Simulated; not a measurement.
# Zr3V: one candidate structure

Aim: relax Zr3V from this start, Cu3Au (L1_2) type (Pm-3m, No. 221), and see where it ends.

Method: DFT PBE, scalar-relativistic, plane waves, PAW.

**1. The structure to begin with**

It takes space group Pm-3m (No. 221, cubic). The conventional cell has a = 4.391 Å, b = 4.391 Å, c = 4.391 Å, α = 90.00°, β = 90.00°, γ = 90.00°. Around Zr (site symmetry 4/mmm) lie 8 Zr at 3.10 Å and 4 V at 3.10 Å. V (site symmetry m-3m) has 12 Zr at 3.10 Å as nearest neighbours.

As a file:

```cif
data_structure
_symmetry_space_group_name_H-M 'P 1'
_symmetry_Int_Tables_number 1
_cell_length_a 4.3905
_cell_length_b 4.3905
_cell_length_c 4.3905
_cell_angle_alpha 90.000
_cell_angle_beta 90.000
_cell_angle_gamma 90.000
_cell_volume 84.63
loop_
_atom_site_label
_atom_site_type_symbol
_atom_site_fract_x
_atom_site_fract_y
_atom_site_fract_z
_atom_site_occupancy
Zr1 Zr 0.00000 0.50000 0.50000 1
Zr2 Zr 0.50000 0.00000 0.50000 1
Zr3 Zr 0.50000 0.50000 0.00000 1
V1 V 0.00000 0.00000 0.00000 1
```

**2. Probe: one point at the start**

Input file input.yaml:

```yaml
crystal:
  lattice:
    - [4.3905004651, 0.0, 0.0]
    - [0.0, 4.3905004651, 0.0]
    - [0.0, 0.0, 4.3905004651]
  atoms:
    - { symbol: Zr, position: [0.0, 0.5, 0.5] }
    - { symbol: Zr, position: [0.5, 0.0, 0.5] }
    - { symbol: Zr, position: [0.5, 0.5, 0.0] }
    - { symbol: V, position: [0.0, 0.0, 0.0], spin: 2.0 }
basis:
  ecutwfc: 420
kpoints:
  mp_grid: { grid: [4, 4, 4] }
hamiltonian:
  xc: pbe
scf:
  occupations: { method: gaussian, width: 0.1 }
  lower_state_search: "off"
output:
  forces: true
  stress: true
  eigenvalues: true
  populations: true
magnetization:
  spin_polarized: true
```

Started as:

```
dft run input.yaml --threads 1 --pin off --max-ram 2560MiB --backend cpu --events-out ev --progress --plain --runs-dir out
```

The log of the run, shortened:

```text
Warning: RAYON_NUM_THREADS=1 ignored (pool sized by the plan → 1); use --threads N
[...]
Pseudopotentials: kind: paw
Pseudopotential: Zr, paw, valence charge 12, recommended cutoff 420 eV (normal), Zr.paw
Pseudopotential: V, paw, valence charge 13, recommended cutoff 420 eV (normal), V.paw
Functional definition: PBE
[...]
Crystal: 4 atoms, lattice volume = 84.633 Å³
Basis set: ecut = 420 eV, 1647 PW (Γ), exchange–correlation on 60×60×60 points (8 copies of the dense FFT grid, shifted against one another)
Bands: 31, of which v1, the nominal top of the filled ones, is band 25 counted from 1 (24 counted from 0)
Symmetry: 48 space group operations
Space group: Pm-3m (ITA 221), of the structure as read, at distance tolerance 4.4e-5 Å
Magnetic group: BNS 221.92 (UNI 1594), of the structure as read, at distance tolerance 4.4e-5 Å
k-points: 10 of 64
[...]
Starting moments: Σ|m| = 2 μB on 1 of 4 sites
[...]
SCF iter   1: F=—  HF=-15463.222105 eV  |F-HF|=—  |Δ(HF+E_count)|=         —  Δρ=3.21e-2 (↑3.21e-2 ↓1.80e-2)  dr2=9.72e-1  dr2_m=3.36e-1  M=1.611 μB ∫|m|=1.959 μB  β_m=0.30  ethr=1.97e-3  ⟨swp⟩=1.0  Hψ=2740  notcnv=0
[...]
spin=Collinear: Kerker preconditioning applied to the charge; magnetization (m = ρ↑ − ρ↓) channel mixes plain (no charge-response kernel on spin).
[...]
spin-set hold released at iteration 8 (site moments contracting): the magnetisation degrees of freedom join the quasi-Newton model from the next iteration; the mixer history was flushed
[...]
SCF iter  16: F=-15463.043740 eV  HF=-15463.043740 eV  |F-HF|=3.63e-9  |Δ(HF+E_count)|=   9.85e-8  Δρ=3.00e-6 (↑3.00e-6 ↓1.61e-6)  dr2=2.66e-9  dr2_m=2.97e-9  M=1.286 μB ∫|m|=2.271 μB  ethr=2.04e-10  ⟨swp⟩=3.6  Hψ=2036  notcnv=0
[...]
SCF converged after 16 iterations
Magnetization: 1.2858 μB (25.1429 up, 23.8571 down)
Absolute magnetization: 2.2741 μB (∫|ρ↑−ρ↓|, with the PAW one-centre terms)
Spin contamination: 0.3412 ħ² per cell (⟨S²⟩ above its minimum at these occupations)
Per-site moments (μB) at R_I (Å): [(-0.11380655087762084, 1.2806279688158966), (-0.11380655087762048, 1.2806279688158966), (-0.11380655087762061, 1.2806279688158966), (1.5827896895819176, 1.2806279688158966)]
Free energy (F): -15463.043740 eV
[...]
E sigma→0 (E₀):  -15463.025727 eV
Entropy (-TS):   -0.036027 eV (-9.007 meV/atom)
Fermi energy:    14.086089 eV
[...]
--- Forces (eV/Å), atoms counted from 1 ---
  atom   1  Zr     0.00000000    -0.00000000     0.00000000
  atom   2  Zr    -0.00000000    -0.00000000     0.00000000
  atom   3  Zr    -0.00000000    -0.00000000     0.00000000
  atom   4  V     -0.00000000     0.00000000    -0.00000000
[...]
--- Stress (GPa, compression-positive) ---
       -0.572307       0.000000       0.000000
        0.000000      -0.572307       0.000000
        0.000000       0.000000      -0.572307
  P = ⅓ Tr σ = -0.5723 GPa (-5.723 kbar)
--- Band table (eV; the first three rows and the last of 20) ---
[...]
--- Löwdin populations: 4 sites ---
  site symbol       q [e]    m [muB]
     0     Zr     12.0197    -0.1766
     1     Zr     12.0197    -0.1766
     2     Zr     12.0197    -0.1766
     3      V     12.5990     1.7856
  spilling = 0.006976 (of n_electrons = 49.000000)
```

It took 5.5 s on 1 thread of Intel Xeon Platinum 8259CL at 2.50GHz (Skylake/Cascade Lake), shared host; peak memory 0.43 GiB.

Site by site:

```
atom  moment in the atom's sphere (μB)  Löwdin electrons
 Zr1                             -0.11             12.02
 Zr2                             -0.11             12.02
 Zr3                             -0.11             12.02
  V4                              1.58             12.60
```

The Löwdin counts miss 0.34 of the 49 electrons, which the atomic orbitals do not span, so they are no charges.

From the probe: pressure -0.6 GPa, largest force 0.00 eV/Å, gap on this mesh none (metal). The gap decides the next run's mesh: 10×10×10 points.

**3. The relaxation**

Input file input.yaml:

```yaml
crystal:
  lattice:
    - [4.3905004651, 0.0, 0.0]
    - [0.0, 4.3905004651, 0.0]
    - [0.0, 0.0, 4.3905004651]
  atoms:
    - { symbol: Zr, position: [0.0, 0.5, 0.5], spin: -0.13 }
    - { symbol: Zr, position: [0.5, 0.0, 0.5], spin: -0.13 }
    - { symbol: Zr, position: [0.5, 0.5, 0.0], spin: -0.13 }
    - { symbol: V, position: [0.0, 0.0, 0.0], spin: 1.74 }
basis:
  ecutwfc: 420
kpoints:
  mp_grid: { grid: [10, 10, 10] }
hamiltonian:
  xc: pbe
scf:
  occupations: { method: gaussian, width: 0.1 }
output:
  forces: true
  stress: true
  eigenvalues: true
  populations: true
magnetization:
  spin_polarized: true
relax:
  adjacent_minimum: "off"
  f_tol: 0.01
  max_steps: 80
  cell: { stress_tol: 0.05 }
```

Started as:

```
dft run input.yaml --threads 1 --pin off --max-ram 2560MiB --backend cpu --events-out ev --progress --plain --runs-dir out
```

The log of the run:

```text
Warning: RAYON_NUM_THREADS=1 ignored (pool sized by the plan → 1); use --threads N
Engine: dft, x86_64-unknown-linux-gnu
[... 4 set-up lines as earlier in the session ...]
  parameter kappa = 0.804
  parameter beta = 0.06672455060314922
  exchange = pbe_x(kappa = kappa, mu = beta*pi^2/3)
  correlation = pbe_c(beta = beta)
Crystal: 4 atoms, lattice volume = 84.633 Å³
Basis set: ecut = 420 eV, 1647 PW (Γ), exchange–correlation on 60×60×60 points (8 copies of the dense FFT grid, shifted against one another)
Bands: 31, of which v1, the nominal top of the filled ones, is band 25 counted from 1 (24 counted from 0)
[... 2 set-up lines as earlier in the session ...]
Magnetic group: BNS 221.92 (UNI 1594), of the structure as read, at distance tolerance 4.4e-5 Å
k-points: 56 of 1000
Non-local potential: Zr, projectors of the file, l = 0: 3, l = 1: 2, l = 2: 2, l = 3: 2
Non-local potential: V, projectors of the file, l = 0: 3, l = 1: 2, l = 2: 3, l = 3: 1
PAW form: soft (Blöchl's): semilocal exchange-correlation on the pseudo side does not see the compensation charge
PAW one-centre angular grid: Zr, 590 points (default); XC on 64 Gauss nodes
PAW one-centre angular grid: V, 590 points (default); XC on 64 Gauss nodes
Initial density: superposition of atomic densities (chi_scale 0.1, normalization cell)
Starting moments: Σ|m| = 2.13 μB on 4 of 4 sites
Initial wavefunctions: pseudopotential atomic-orbital guess
Functional: x = pbe(κ = 0.804, μ = 0.2195149727645171), c = pbe(β = 0.06672455060314922)
iter 1 solved again at ethr=2.98e-3 eV; its pass at ethr=3.10e-3 eV (dr2=1.46e0 eV) is discarded
SCF iter   1: F=—  HF=-15463.480536 eV  |F-HF|=—  |Δ(HF+E_count)|=         —  Δρ=2.66e-2 (↑2.66e-2 ↓1.48e-2)  dr2=1.46e0  dr2_m=6.30e-2  M=1.406 μB ∫|m|=1.902 μB  β_m=0.30  ethr=2.98e-3  ⟨swp⟩=1.0  Hψ=15474  notcnv=0
Mixer restart at iter 1: flushing history
preconditioner: auto → Kerker (q_TF=auto, 2.491 Å⁻¹)  [metal: Δε(μ)=0.002 eV  Ē_g=2.930 eV  σ=0.100 eV  W_gap=0.01  n_scr=26 (ndim 8)  ℏωp=16.6 eV  f_vac=0.000  D(μ)=7.25/eV (n_scr^D=80)]
spin=Collinear: Kerker preconditioning applied to the charge; magnetization (m = ρ↑ − ρ↓) channel mixes plain (no charge-response kernel on spin).
SCF iter   2: F=—  HF=-15463.023913 eV  |F-HF|=—  |Δ(HF+E_count)|=   4.57e-1  Δρ=1.34e-2 (↑1.34e-2 ↓1.06e-2)  dr2=5.18e-1  dr2_m=1.45e-2  M=1.451 μB ∫|m|=1.952 μB  β_m=0.45  ethr=2.98e-3  ⟨swp⟩=2.0  Hψ=4776  notcnv=0  defer=1
SCF iter   3: F=—  HF=-15462.937026 eV  |F-HF|=—  |Δ(HF+E_count)|=   8.69e-2  Δρ=5.82e-3 (↑5.82e-3 ↓5.79e-3)  dr2=1.53e-1  dr2_m=9.16e-4  M=1.519 μB ∫|m|=2.007 μB  β_m=0.72  ethr=1.06e-3  ⟨swp⟩=2.3  Hψ=5548  notcnv=0  defer=6
SCF iter   4: F=—  HF=-15463.035744 eV  |F-HF|=—  |Δ(HF+E_count)|=         —  Δρ=4.59e-3 (↑4.59e-3 ↓3.37e-3)  dr2=8.57e-3  dr2_m=1.14e-2  M=1.729 μB ∫|m|=2.189 μB  β_m=0.72  ethr=3.11e-4  ⟨swp⟩=3.1  Hψ=6708  notcnv=0  defer=34
Mixer restart at iter 4: flushing history
SCF iter   5: F=—  HF=-15463.035431 eV  |F-HF|=—  |Δ(HF+E_count)|=   3.12e-4  Δρ=2.46e-3 (↑1.89e-3 ↓2.46e-3)  dr2=1.05e-3  dr2_m=3.27e-3  M=1.788 μB ∫|m|=2.243 μB  β_m=0.86  ethr=1.75e-5  ⟨swp⟩=1.9  Hψ=4443  notcnv=0  defer=32
SCF iter   6: F=—  HF=-15463.038899 eV  |F-HF|=—  |Δ(HF+E_count)|=   3.47e-3  Δρ=2.40e-3 (↑2.40e-3 ↓1.04e-3)  dr2=1.67e-3  dr2_m=2.13e-3  M=1.874 μB ∫|m|=2.325 μB  β_m=0.85  ethr=2.15e-6  ⟨swp⟩=2.0  Hψ=6852  notcnv=0  defer=68
SCF iter   7: F=—  HF=-15463.038424 eV  |F-HF|=—  |Δ(HF+E_count)|=   4.75e-4  Δρ=2.60e-4 (↑1.45e-4 ↓2.60e-4)  dr2=3.43e-4  dr2_m=5.60e-6  M=1.907 μB ∫|m|=2.354 μB  β_m=0.92  ethr=2.15e-6  ⟨swp⟩=2.0  Hψ=6606  notcnv=0  defer=36
SCF iter   8: F=—  HF=-15463.038408 eV  |F-HF|=—  |Δ(HF+E_count)|=   1.60e-5  Δρ=6.07e-4 (↑6.07e-4 ↓1.02e-4)  dr2=3.60e-4  dr2_m=8.55e-5  M=1.922 μB ∫|m|=2.369 μB  β_m=0.96  ethr=6.99e-7  ⟨swp⟩=2.0  Hψ=4472  notcnv=0  defer=33
SCF iter   9: F=—  HF=-15463.038468 eV  |F-HF|=—  |Δ(HF+E_count)|=   5.96e-5  Δρ=3.57e-4 (↑3.57e-4 ↓6.22e-5)  dr2=1.23e-4  dr2_m=2.95e-5  M=1.926 μB ∫|m|=2.373 μB  β_m=0.98  ethr=6.99e-7  ⟨swp⟩=2.0  Hψ=4100  notcnv=0  defer=36
SCF iter  10: F=—  HF=-15463.038476 eV  |F-HF|=—  |Δ(HF+E_count)|=   7.97e-6  Δρ=1.05e-4 (↑1.05e-4 ↓1.92e-5)  dr2=1.10e-5  dr2_m=2.63e-6  M=1.929 μB ∫|m|=2.375 μB  β_m=0.99  ethr=2.52e-7  ⟨swp⟩=2.0  Hψ=4247  notcnv=0  defer=37
SCF iter  11: F=—  HF=-15463.038478 eV  |F-HF|=—  |Δ(HF+E_count)|=   1.81e-6  Δρ=4.56e-6 (↑3.81e-6 ↓4.56e-6)  dr2=2.18e-8  dr2_m=1.16e-8  M=1.930 μB ∫|m|=2.375 μB  β_m=1.00  ethr=2.24e-8  ⟨swp⟩=2.0  Hψ=4319  notcnv=0  defer=37
SCF iter  12: F=—  HF=-15463.038478 eV  |F-HF|=—  |Δ(HF+E_count)|=   2.56e-8  Δρ=5.69e-6 (↑5.69e-6 ↓4.55e-7)  dr2=5.49e-8  dr2_m=5.60e-9  M=1.930 μB ∫|m|=2.375 μB  β_m=1.00  ethr=4.44e-11  ⟨swp⟩=2.0  Hψ=5842  notcnv=0  defer=37
SCF iter  13: F=-15463.038478 eV  HF=-15463.038478 eV  |F-HF|=4.43e-8  |Δ(HF+E_count)|=   9.09e-9  Δρ=4.65e-6 (↑4.65e-6 ↓1.09e-6)  dr2=4.80e-8  dr2_m=2.81e-9  M=1.930 μB ∫|m|=2.375 μB  ethr=4.44e-11  ⟨swp⟩=2.9  Hψ=10794  notcnv=0
the search or the solves at the SCF's close seem to have found levels that the self-consistency loop had missed (the run counts 2). By its estimate they hold under 1e-12 electrons; where the run keeps them, the occupations were computed again with them
SCF 1 converged in 13 iterations: F = -15463.038478 eV  dr2 = 4.80e-8
relax step   1: F+E_penalty+E_count = -15463.03847760 eV  Δ(F+E_penalty+E_count) = +0.000e0 eV  max|allowed force component| = 2.768e-29 eV/Å  Δτ_max = 0.0000 Å  P = -0.221 GPa  Ω = 84.633 Å³  (13 SCF iters, dr2 threshold 1.00e-7 eV, accepted)
[... 15 lines left out ...]
relax step   2: F+E_penalty+E_count = -15463.03849358 eV  Δ(F+E_penalty+E_count) = -1.598e-5 eV  max|allowed force component| = 1.032e-29 eV/Å  Δτ_max = 0.0000 Å  P = +0.259 GPa  Ω = 84.192 Å³  energy of the carried Pulay correction = +6.617e-5 eV  (8 SCF iters, dr2 threshold 1.22e-7 eV, rejected (line search))
[... 17 lines left out ...]
relax step   3: F+E_penalty+E_count = -15463.03864938 eV  Δ(F+E_penalty+E_count) = -1.718e-4 eV  max|allowed force component| = 2.590e-29 eV/Å  Δτ_max = 0.0000 Å  P = -0.001 GPa  Ω = 84.430 Å³  energy of the carried Pulay correction = +3.051e-5 eV  (13 SCF iters, accepted)
[... 12 lines left out ...]
relax step   4: F+E_penalty+E_count = -15463.03861409 eV  Δ(F+E_penalty+E_count) = +3.529e-5 eV  max|allowed force component| = 3.471e-29 eV/Å  Δτ_max = 0.0000 Å  P = -0.001 GPa  Ω = 84.430 Å³  stress off target by 6.76e-4 GPa  SCF on the basis re-selected at this cell (its energy is not comparable with the rows above)  (7 SCF iters)
basis re-selected at this cell: Δ(F+E_penalty+E_count) = +3.529e-5 eV, ΔP = -0.000 GPa vs the last step (what re-selecting the basis moved, of the pressure what is left beyond the Pulay correction that the steps carried, after the strain that the cell walked since its last selection, with what the two solves' SCF thresholds leave and, on support functions, any second-order correction that the steps lacked; it is no measure of the basis error at this ecutwfc). This SCF's stress stands 6.76e-4 GPa from its target on what of the cell is left free (relax.cell.stress_tol is 5.00e-2 GPa) and its largest allowed force component is 3.47e-29 eV/Å (relax.f_tol is 1.00e-2 eV/Å): within both
SCF converged after 7 iterations
Magnetization: 1.9174 μB (25.4587 up, 23.5413 down)
Absolute magnetization: 2.3692 μB (∫|ρ↑−ρ↓|, with the PAW one-centre terms)
Spin contamination: 0.2669 ħ² per cell (⟨S²⟩ above its minimum at these occupations)
Per-site moments (μB) at R_I (Å): [(-0.036219054471267956, 1.2795998207114043), (-0.036219054471267755, 1.2795998207114043), (-0.036219054471268185, 1.2795998207114043), (1.8171639498965158, 1.2795998207114043)]
Free energy (F): -15463.038614 eV
Harris-Foulkes:  -15463.038614 eV  (|F-HF|=1.82e-12)
Internal energy: -15463.003398 eV  (E = F + TS)
E sigma→0 (E₀):  -15463.021006 eV
Entropy (-TS):   -0.035216 eV (-8.804 meV/atom)
Fermi energy:    14.110394 eV
--- Per-component energies (eV) ---
  E_band       = -457.893674
  E_kinetic    = 1333.188959
  E_local      = -2957.636354  (includes V_loc(G=0)·N_el)
  E_nonlocal   = 198.469016
  E_hartree    = 1072.430643
  E_xc         = -614.036283
  E_vxc        = -736.283138  (∫ρ·V_xc dr)
  E_paw        = -9976.008952  (= ΣΔE_a)
  E_vpaw       = -440.493776  (= ΣTr[D̂ρ^β])
  E_aug_tail   = 0.000333  (compensation charges beyond the density's cutoff)
  E_ewald      = -4519.410759
  E_smearing   = -0.035216  (= −TS)
  E_closure    = -0.000000  (closes the sum)
  Σ components = -15463.038614   (vs F -15463.038614, Δ=0.00e0)
--- Forces (eV/Å), atoms counted from 1 ---
  atom   1  Zr     0.00000000     0.00000000     0.00000000
  atom   2  Zr     0.00000000     0.00000000     0.00000000
  atom   3  Zr    -0.00000000     0.00000000     0.00000000
  atom   4  V     -0.00000000    -0.00000000    -0.00000000
  max |Σ_I F_I| component: 5.73e-29 eV/Å
--- Stress (GPa, compression-positive) ---
       -0.000676       0.000000      -0.000000
       -0.000000      -0.000676      -0.000000
       -0.000000      -0.000000      -0.000676
  P = ⅓ Tr σ = -0.0007 GPa (-0.007 kbar)
--- Band table (eV; the first three rows and the last of 112) ---
  k-point 0 ↑: bands = ["-50.5942", "-34.4284", "-34.2221", "-34.2221", "-24.4301", "-24.4301", "-24.4301", "-12.8282", "-12.8282", "-12.8282", "-12.2683", "-12.2683", "-12.2683", "-11.9823", "-11.9823", "-11.9823", "8.2873", "10.6229", "11.2471", "11.2471", "11.7847", "11.7847", "11.7847", "14.4822", "14.4822", "14.4822", "15.9004", "15.9004", "16.9316", "16.9316", "16.9316"]
[... 3 lines left out ...]
--- Relaxed structure (3 steps of the walk, 2 accepted, 1 SCFs on fresh bases) ---
  F+E_penalty+E_count = -15463.03861409 eV   max|allowed force component| = 3.471e-29 eV/Å   (the final SCF, on the basis selected at the relaxed cell)
  cell:  # Å, volume = 84.4298 Å³
    - [4.386975565721816, -5.416677968589101e-35, 0.0]
    - [-5.416677968589101e-35, 4.386975565721816, 0.0]
    - [-6.419766481290786e-35, 0.0, 4.386975565721816]
  atoms:
    - { symbol: Zr, position: [-1.6934637203144152e-47, 0.49999999999999994, 0.49999999999999994] }
    - { symbol: Zr, position: [0.49999999999999994, -2.2026253975869784e-47, 0.49999999999999994] }
    - { symbol: Zr, position: [0.49999999999999994, 0.49999999999999994, 4.986968724663731e-48] }
    - { symbol: V, position: [-1.5272591719282678e-47, 4.57138799760842e-48, -8.311614541106218e-48] }
--- Löwdin populations: 4 sites ---
  site symbol       q [e]    m [muB]
     0     Zr     12.0277    -0.0586
     1     Zr     12.0277    -0.0586
     2     Zr     12.0277    -0.0586
     3      V     12.5683     2.0395
  spilling = 0.007116 (of n_electrons = 49.000000)
```

Wall time 87 s (1 thread of Intel Xeon Platinum 8259CL at 2.50GHz (Skylake/Cascade Lake), shared host); peak memory 0.6 GiB.

Relaxation path:

```
step  E - E(step 1) (eV/cell)  largest force component (eV/Å)  pressure (GPa)  volume (Å³)
   1                   0.0000                          0.0000           -0.22        84.63
   2                   0.0000                          0.0000            0.26        84.19
   3                  -0.0002                          0.0000            0.00        84.43
   4                  -0.0001                          0.0000            0.00        84.43
```

Step 1 is the start. Step 4 repeats the geometry before it on a plane-wave basis chosen anew for that cell, so its energy need not be comparable with the rows above. Step 2 was tried and not accepted.

|  | before | after | change |
| --- | --- | --- | --- |
| a (Å) | 4.391 | 4.387 | -0.1 % |
| b (Å) | 4.391 | 4.387 | -0.1 % |
| c (Å) | 4.391 | 4.387 | -0.1 % |
| volume (Å³/atom) | 21.16 | 21.11 | -0.2 % |
| shortest distance (Å) | 3.105 | 3.102 | -0.1 % |
| space group (0.01 Å) | Pm-3m | Pm-3m | same |

The run keeps the 48 symmetry operations of the start, so it could not have lowered the symmetry.

Per atom:

| atom | moment in the atom's sphere (μB) | Löwdin electrons |
| --- | --- | --- |
| Zr1 | -0.04 | 12.03 |
| Zr2 | -0.04 | 12.03 |
| Zr3 | -0.04 | 12.03 |
| V4 | 1.82 | 12.57 |

The Löwdin counts miss 0.35 of the 49 electrons, which the atomic orbitals do not span, so they are no charges.

[end of part 1 of 2]
